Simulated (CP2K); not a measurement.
**CH4BClS (SMILES CSBCl) at PM6**

What is the vertical ionisation energy of CH4BClS at PM6? 

The calculation is run with CP2K 2026.2.

1 further run of the same task is left out (set aside as unsound or not needed).

## 1. The system as given

CH4BClS: 8 atoms, total charge 0, spin state singlet. As SMILES, `CSBCl`. The shape is that of a PBE0-D4/def2-TZVP optimisation. This is one conformer, not always the lowest.

Bond lengths: C1–S2 1.810 Å, S2–B3 1.766 Å, B3–Cl4 1.749 Å, C1–H5 1.088 Å, C1–H6 1.089 Å, C1–H7 1.089 Å, B3–H8 1.191 Å. Angles: C1–S2–B3 103.2°, S2–B3–Cl4 119.0°, S2–C1–H5 110.2°, S2–C1–H6 109.0°, S2–C1–H7 109.0°, S2–B3–H8 121.7°, Cl4–B3–H8 119.3°, H5–C1–H6 109.7°, H5–C1–H7 109.7°, H6–C1–H7 109.3°.

## 2. The energy at PM6

Contents of run.inp:

```
&FORCE_EVAL
  METHOD Quickstep
  &DFT
    CHARGE 0
    MULTIPLICITY 1
    &QS
      METHOD PM6
      EPS_DEFAULT 1.0E-10
      &SE
        &COULOMB
          CUTOFF [angstrom] 50
          RC_RANGE [angstrom] 0
        &END COULOMB
        &EXCHANGE
          CUTOFF [angstrom] 50
          RC_RANGE [angstrom] 0
        &END EXCHANGE
      &END SE
    &END QS
    &POISSON
      PERIODIC NONE
      POISSON_SOLVER ANALYTIC
    &END POISSON
    &SCF
      SCF_GUESS ATOMIC
      EPS_SCF 1.0E-06
      MAX_SCF 50
      &OT ON
        MINIMIZER CG
        PRECONDITIONER FULL_ALL
      &END OT
      &OUTER_SCF
        EPS_SCF 1.0E-06
        MAX_SCF 8
      &END OUTER_SCF
    &END SCF
    &PRINT
      &MOMENTS
        PERIODIC F
        REFERENCE COM
        MAX_MOMENT 1
      &END MOMENTS
      &MO_CUBES
        NLUMO 3
        NHOMO -1
        WRITE_CUBE F
      &END MO_CUBES
      &HIRSHFELD OFF
      &END HIRSHFELD
    &END PRINT
  &END DFT
  &SUBSYS
    &CELL
      ABC [angstrom] 10.9 12.4 9.9
      PERIODIC NONE
    &END CELL
    &COORD
      C     -0.471000     1.184200     0.216300
      S      0.979400     0.341100    -0.461900
      B      0.578900    -1.367600    -0.269600
      Cl     1.728300    -2.572200    -0.805600
      H     -1.201900     0.455300     0.560900
      H     -0.157800     1.812600     1.049100
      H     -0.912200     1.808700    -0.559500
      H     -0.451500    -1.719100     0.214500
    &END COORD
    &TOPOLOGY
      &CENTER_COORDINATES
      &END CENTER_COORDINATES
    &END TOPOLOGY
  &END SUBSYS
&END FORCE_EVAL

&GLOBAL
  PROJECT_NAME run
  RUN_TYPE ENERGY
  PRINT_LEVEL MEDIUM
&END GLOBAL
```

Started as:

```sh
$ OMP_NUM_THREADS=1 cp2k.psmp -i run.inp -o run.out
```

What it wrote:

```text
CP2K| version string:                                       CP2K version 2026.2
[...]
 GLOBAL| Method name                                                        CP2K
[...]
 GLOBAL| Run type                                                         ENERGY
[...]
                             - Atoms:                                          8
[...]
                             - Spherical basis functions:                     30
[...]
 Number of electrons:                                                         24
[...]
     1 OT CG       0.15E+00    0.0     0.24260028       -21.0982283809 -2.11E+01
[...]
    42 OT CG       0.90E-01    0.0     0.00000079       -24.3442084127 -2.16E-11
  *** SCF run converged in    42 steps ***
  Core-core repulsion energy [eV]:                           1194.35071738140914
  Core Hamiltonian energy [eV]:                             -1021.94073783882834
  Two-electron integral energy [eV]:                        -1669.69915868835574
  Electronic energy [eV]:                                   -1856.79031718300621
  Total energy [eV]:                                         -662.43959980159707
  Atomic reference energy [eV]:                               660.84741826134700
  Heat of formation [kcal/mol]:                               -36.71658147505211
[...]
 SE_DIPOLE| Moment [Debye]          2.04759015      -1.36836145      -0.95697947
 SE_DIPOLE| Derivative [a.u.]       0.00000000       0.00000000       0.00000000
 *** WARNING in qs_scf_post_se.F:140 :: Printing of MO cube files not ***
 *** implemented for Semi-Empirical method.                           ***
 ENERGY| Total FORCE_EVAL ( QS ) energy [hartree]            -24.344208412685681
[...]
```

Wall time 1.1 s (1 thread of Arm Neoverse N1, shared host); peak memory 0.14 GiB.

## 3. The doublet cation, same level

Contents of job.inp:

```
&GLOBAL
    PROJECT job
    RUN_TYPE ENERGY
    PRINT_LEVEL MEDIUM
&END GLOBAL

&FORCE_EVAL
    METHOD QUICKSTEP
    &DFT
        CHARGE 1
        MULTIPLICITY 2
        UKS T
        &QS
            METHOD PM6
            EPS_DEFAULT 1.0E-10
            &SE
                &COULOMB
                    CUTOFF [angstrom] 50
                    RC_RANGE [angstrom] 0
                &END COULOMB
                &EXCHANGE
                    CUTOFF [angstrom] 50
                    RC_RANGE [angstrom] 0
                &END EXCHANGE
            &END SE
        &END QS
        ! isolated system
        &POISSON
            PERIODIC NONE
            POISSON_SOLVER ANALYTIC
        &END POISSON
        ! SCF settings
        &SCF
            SCF_GUESS ATOMIC
            EPS_SCF 1.0E-06
            MAX_SCF 150
            ADDED_MOS 8
            &DIAGONALIZATION
                ALGORITHM STANDARD
            &END DIAGONALIZATION
            &MIXING
                METHOD DIRECT_P_MIXING
                ALPHA 0.4
            &END MIXING
        &END SCF
        ! extra output
        &PRINT
            &MOMENTS
                PERIODIC F
                REFERENCE COM
                MAX_MOMENT 1
            &END MOMENTS
            &MO ON
                ENERGIES T
                OCCUPATION_NUMBERS T
                NDIGITS 6
                &EACH
                    QS_SCF 0
                &END EACH
                ADD_LAST NUMERIC
            &END MO
            &HIRSHFELD OFF
            &END HIRSHFELD
        &END PRINT
    &END DFT
    ! atoms, cell and kinds
    &SUBSYS
        &CELL
            ABC 10.9 12.4 9.9
            PERIODIC NONE
        &END CELL
        &COORD
            C     -0.471000     1.184200     0.216300
            S      0.979400     0.341100    -0.461900
            B      0.578900    -1.367600    -0.269600
            Cl     1.728300    -2.572200    -0.805600
            H     -1.201900     0.455300     0.560900
            H     -0.157800     1.812600     1.049100
            H     -0.912200     1.808700    -0.559500
            H     -0.451500    -1.719100     0.214500
        &END COORD
        &TOPOLOGY
            &CENTER_COORDINATES
            &END CENTER_COORDINATES
        &END TOPOLOGY
    &END SUBSYS
&END FORCE_EVAL
```

Started as:

```sh
$ OMP_NUM_THREADS=1 cp2k.psmp job.inp > job.out
```

What it wrote:

```text
CP2K| version string:                                       CP2K version 2026.2
[...]
 GLOBAL| Method name                                                        CP2K
[...]
 GLOBAL| Run type                                                         ENERGY
[...]
                             - Atoms:                                          8
[...]
                             - Spherical basis functions:                     30
[...]
 Number of electrons:                                                         12
[...]
     1 P_Mix/Diag. 0.40E+00    0.0     0.43685089       -20.0792897200 -2.01E+01
[...]
    29 DIIS/Diag.  0.30E-06    0.0     0.00000082       -24.0080740599 -4.13E-12
  *** SCF run converged in    29 steps ***
  Core-core repulsion energy [eV]:                           1194.35071738140914
  Core Hamiltonian energy [eV]:                              -986.43396985914364
  Two-electron integral energy [eV]:                        -1722.41933284506422
  Electronic energy [eV]:                                   -1847.64363628167575
  Total energy [eV]:                                         -653.29291890026661
  Atomic reference energy [eV]:                               660.84741826134700
  Heat of formation [kcal/mol]:                               174.21090766494294
[...]
 SE_DIPOLE| Moment [Debye]          2.17349166      -4.33747372      -1.00843109
 SE_DIPOLE| Derivative [a.u.]       0.00000000       0.00000000       0.00000000
 ENERGY| Total FORCE_EVAL ( QS ) energy [hartree]            -24.008074059888820
[...]
```

Wall time 0.5 s (1 thread of Arm Neoverse N1, shared host); peak memory 0.13 GiB.

## 4. Results

Level: PM6.

| quantity | value |
| --- | --- |
| singlet CH4BClS: total energy | -24.34421 Eh |
| singlet CH4BClS: dipole moment | 2.64 D |
| singlet CH4BClS: heat of formation | -36.7 kcal/mol |
| doublet cation: total energy | -24.00807 Eh |
| doublet cation: HOMO energy (highest over α and β) | -15.22 eV |
| doublet cation: LUMO energy (lowest over α and β) | -8.78 eV |
| doublet cation: heat of formation | 174.2 kcal/mol |
| vertical ionisation energy (to the doublet cation) | 9.147 eV |

What this shows: The vertical ionisation energy comes to 9.15 eV (883 kJ/mol).
